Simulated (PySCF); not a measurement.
# From one method to the next for YI

What do other methods print for YI?

The runs use PySCF 2.14.0; each script names its method and basis.

1 further run of the same task is left out (for a known fault of the program).

## (1) The starting structure

YI: 2 atoms, charge 0, spin multiplicity 1.

Bond lengths: Y1–I2 2.775 Å.

## (2) The run that the others are compared with

Input file input.py:

```python
from pyscf import gto, scf
from pyscf.prop.polarizability import rhf as pol

mol = gto.M(
    atom='Y 0 0 0; I 0 0 2.775',
    basis='def2-svpd',
    ecp={'Y': 'def2-svpd', 'I': 'def2-svpd'},
    charge=0,
    spin=0,
    verbose=3,
)
mf = scf.RHF(mol)
mf.kernel()
print('polarizability (a.u.)')
print(pol.Polarizability(mf).polarizability().round(4))
mf.dip_moment()
print('orbital energies (hartree):', mf.mo_energy[..., max(0, mol.nelec[1]-3):mol.nelec[0]+3].round(4))
```

Launch:

```bash
$ python input.py
```

What it wrote:

```text
converged SCF energy = -334.57080538465
polarizability (a.u.)
[[160.9408   0.       0.    ]
 [  0.     160.9408  -0.    ]
 [  0.      -0.     176.9116]]
Dipole moment(X, Y, Z, Debye):  0.00000,  0.00000, -2.88163
orbital energies (hartree): [-0.3699 -0.3699 -0.2278  0.0159  0.0159  0.0183]
```

Wall time 3.2 s (1 thread, shared host).

Base result: E(SCF) = -334.570805 Eh, μ = 2.88 D, α(xx, yy, zz) = 160.9, 160.9, 176.9 bohr³.

The bond length is a typed value, not an optimised one.

## (3) UHF

Edit 1 changes SCF type: RHF → UHF.

Input file input.py:

```python
from pyscf import gto, scf
from pyscf.prop.polarizability import uhf as pol

mol = gto.M(
    atom='Y 0 0 0; I 0 0 2.775',
    basis='def2-svpd',
    ecp={'Y': 'def2-svpd', 'I': 'def2-svpd'},
    charge=0,
    spin=0,
    verbose=3,
)
mf = scf.UHF(mol)
mf.kernel()
print('polarizability (a.u.)')
print(pol.Polarizability(mf).polarizability().round(4))
mf.dip_moment()
print('orbital energies (hartree):', [e[max(0, n-3):n+3].round(4) for e, n in zip(mf.mo_energy, mol.nelec)])
```

Launch:

```bash
$ python input.py
```

What it wrote:

```text
converged SCF energy = -334.570805384545  <S^2> = 8.6140375e-09  2S+1 = 1
polarizability (a.u.)
[[160.941    0.       0.    ]
 [  0.     160.941   -0.    ]
 [  0.      -0.     176.9108]]
Dipole moment(X, Y, Z, Debye):  0.00000, -0.00000, -2.88154
orbital energies (hartree): [array([-0.3699, -0.3699, -0.2278,  0.0159,  0.0159,  0.0183]), array([-0.3699, -0.3699, -0.2278,  0.0159,  0.0159,  0.0183])]
```

It took 4.2 s on 1 thread, shared host.

Outcome: E(SCF) = -334.570805 Eh (no change), μ = 2.88 D, α(xx, yy, zz) = 160.9, 160.9, 176.9 bohr³.

## (4) O3lyp (RKS)

Edit 2 changes functional: none (Hartree–Fock) → o3lyp; SCF type: RHF → RKS; step after the SCF: polarizability → analyze.

Input file input.py:

```python
from pyscf import gto, dft

mol = gto.M(
    atom='Y 0 0 0; I 0 0 2.775',
    basis='def2-svpd',
    ecp={'Y': 'def2-svpd', 'I': 'def2-svpd'},
    charge=0,
    spin=0,
    verbose=3,
)
mf = dft.RKS(mol, xc='o3lyp')
mf.kernel()
mf.mulliken_pop()
mf.dip_moment()
print('orbital energies (hartree):', mf.mo_energy[..., max(0, mol.nelec[1]-3):mol.nelec[0]+3].round(4))
```

Launch:

```bash
$ python input.py
```

What it wrote:

```text
converged SCF energy = -336.350794603327
 ** Mulliken pop  **
pop of  0 Y 4s           -0.69650
pop of  0 Y 5s            1.73072
pop of  0 Y 6s            0.96465
pop of  0 Y 7s            1.18942
pop of  0 Y 8s            0.48630
pop of  0 Y 4px           1.88248
pop of  0 Y 4py           1.88248
pop of  0 Y 4pz           1.88728
pop of  0 Y 5px           0.11879
pop of  0 Y 5py           0.11879
pop of  0 Y 5pz           0.15362
pop of  0 Y 6px          -0.00373
pop of  0 Y 6py          -0.00373
pop of  0 Y 6pz           0.01984
pop of  0 Y 7px           0.02158
pop of  0 Y 7py           0.02158
pop of  0 Y 7pz           0.07954
pop of  0 Y 4dxy         -0.00000
pop of  0 Y 4dyz          0.09786
pop of  0 Y 4dz^2         0.53462
pop of  0 Y 4dxz          0.09785
pop of  0 Y 4dx2-y2      -0.00000
pop of  0 Y 5dxy          0.00002
pop of  0 Y 5dyz          0.02004
pop of  0 Y 5dz^2         0.06230
pop of  0 Y 5dxz          0.02004
pop of  0 Y 5dx2-y2       0.00002
pop of  0 Y 4f-3          0.00000
pop of  0 Y 4f-2          0.00000
pop of  0 Y 4f-1          0.00647
pop of  0 Y 4f+0          0.01116
pop of  0 Y 4f+1          0.00647
pop of  0 Y 4f+2          0.00000
pop of  0 Y 4f+3          0.00000
pop of  1 I 4s            1.82809
pop of  1 I 5s            0.22231
pop of  1 I 6s            1.35839
pop of  1 I 7s            0.54191
pop of  1 I 8s            0.02657
pop of  1 I 4px           0.97664
pop of  1 I 4py           0.97664
pop of  1 I 4pz           0.97845
pop of  1 I 5px           1.04170
pop of  1 I 5py           1.04170
pop of  1 I 5pz           1.03895
pop of  1 I 6px           0.90513
pop of  1 I 6py           0.90513
pop of  1 I 6pz           0.88113
pop of  1 I 7px           0.88367
pop of  1 I 7py           0.88367
pop of  1 I 7pz           0.69450
pop of  1 I 8px           0.04328
pop of  1 I 8py           0.04328
pop of  1 I 8pz          -0.00068
pop of  1 I 4dxy          1.95979
pop of  1 I 4dyz          1.95878
pop of  1 I 4dz^2         1.95812
pop of  1 I 4dxz          1.95878
pop of  1 I 4dx2-y2       1.95979
pop of  1 I 5dxy          0.04072
pop of  1 I 5dyz          0.04490
pop of  1 I 5dz^2         0.04899
pop of  1 I 5dxz          0.04490
pop of  1 I 5dx2-y2       0.04072
pop of  1 I 6dxy         -0.00052
pop of  1 I 6dyz          0.00243
pop of  1 I 6dz^2         0.00031
pop of  1 I 6dxz          0.00243
pop of  1 I 6dx2-y2      -0.00052
 ** Mulliken atomic charges  **
charge of    0Y =      0.29006
charge of    1I =     -0.29006
Dipole moment(X, Y, Z, Debye):  0.00000, -0.00000, -2.67345
orbital energies (hartree): [-0.2596 -0.2596 -0.1578 -0.0965 -0.0965 -0.0878]
```

It took 6.6 s on 1 thread, shared host.

This run: E(SCF) = -336.350795 Eh, μ = 2.67 D.

## (5) Population analysis

Edit 3 changes step after the SCF: polarizability → analyze.

Edit input.py of step 2 so:

```diff
@@ -1,3 +1,2 @@
 from pyscf import gto, scf
-from pyscf.prop.polarizability import rhf as pol
 
@@ -13,4 +12,3 @@
 mf.kernel()
-print('polarizability (a.u.)')
-print(pol.Polarizability(mf).polarizability().round(4))
+mf.mulliken_pop()
 mf.dip_moment()
```

Launch:

```bash
$ python input.py
```

What it wrote:

```text
converged SCF energy = -334.57080538465
 ** Mulliken pop  **
pop of  0 Y 4s           -0.68476
pop of  0 Y 5s            1.68787
pop of  0 Y 6s            0.98459
pop of  0 Y 7s            1.20244
pop of  0 Y 8s            0.54990
pop of  0 Y 4px           1.88050
pop of  0 Y 4py           1.88050
pop of  0 Y 4pz           1.90182
pop of  0 Y 5px           0.12274
pop of  0 Y 5py           0.12274
pop of  0 Y 5pz           0.14938
pop of  0 Y 6px          -0.00208
pop of  0 Y 6py          -0.00208
pop of  0 Y 6pz           0.04198
pop of  0 Y 7px           0.02121
pop of  0 Y 7py           0.02121
pop of  0 Y 7pz           0.09548
pop of  0 Y 4dxy          0.00000
pop of  0 Y 4dyz          0.05200
pop of  0 Y 4dz^2         0.36622
pop of  0 Y 4dxz          0.05200
pop of  0 Y 4dx2-y2       0.00000
pop of  0 Y 5dxy          0.00001
pop of  0 Y 5dyz          0.01834
pop of  0 Y 5dz^2         0.03897
pop of  0 Y 5dxz          0.01834
pop of  0 Y 5dx2-y2       0.00001
pop of  0 Y 4f-3          0.00000
pop of  0 Y 4f-2          0.00000
pop of  0 Y 4f-1          0.00783
pop of  0 Y 4f+0          0.01351
pop of  0 Y 4f+1          0.00783
pop of  0 Y 4f+2          0.00000
pop of  0 Y 4f+3          0.00000
pop of  1 I 4s            1.82630
pop of  1 I 5s            0.21825
pop of  1 I 6s            1.19175
pop of  1 I 7s            0.72373
pop of  1 I 8s           -0.01374
pop of  1 I 4px           0.97530
pop of  1 I 4py           0.97530
pop of  1 I 4pz           0.97537
pop of  1 I 5px           1.04313
pop of  1 I 5py           1.04313
pop of  1 I 5pz           1.04275
pop of  1 I 6px           0.86598
pop of  1 I 6py           0.86598
pop of  1 I 6pz           0.86544
pop of  1 I 7px           0.96873
pop of  1 I 7py           0.96873
pop of  1 I 7pz           0.81369
pop of  1 I 8px           0.03777
pop of  1 I 8py           0.03777
pop of  1 I 8pz           0.00361
pop of  1 I 4dxy          1.96469
pop of  1 I 4dyz          1.96357
pop of  1 I 4dz^2         1.96300
pop of  1 I 4dxz          1.96357
pop of  1 I 4dx2-y2       1.96469
pop of  1 I 5dxy          0.03542
pop of  1 I 5dyz          0.04032
pop of  1 I 5dz^2         0.04498
pop of  1 I 5dxz          0.04032
pop of  1 I 5dx2-y2       0.03542
pop of  1 I 6dxy         -0.00012
pop of  1 I 6dyz          0.00466
pop of  1 I 6dz^2        -0.00254
pop of  1 I 6dxz          0.00466
pop of  1 I 6dx2-y2      -0.00012
 ** Mulliken atomic charges  **
charge of    0Y =      0.45147
charge of    1I =     -0.45147
Dipole moment(X, Y, Z, Debye):  0.00000,  0.00000, -2.88163
orbital energies (hartree): [-0.3699 -0.3699 -0.2278  0.0159  0.0159  0.0183]
```

Wall time 2.4 s (1 thread, shared host).

Result: E(SCF) = -334.570805 Eh (no change), μ = 2.88 D.

## (6) Comparison

| run | E(SCF) (hartree) | from base (eV) | SCF dipole (D) | after the SCF |
| --- | --- | --- | --- | --- |
| base | -334.570805 | 0 | 2.88 | mean α 166.3 bohr³ |
| UHF | -334.570805 | 0.0000 | 2.88 | mean α 166.3 bohr³ |
| o3lyp (RKS) | -336.350795 | not comparable | 2.67 | n/a |
| population analysis | -334.570805 | 0.0000 | 2.88 | n/a |

Wall time on 1 thread, shared host, start-up included: base 3.2 s; UHF 4.2 s; o3lyp (RKS) 6.6 s; population analysis 2.4 s.

In words: No change of the SCF energy comes from UHF. A lower total energy from another functional means nothing by itself.
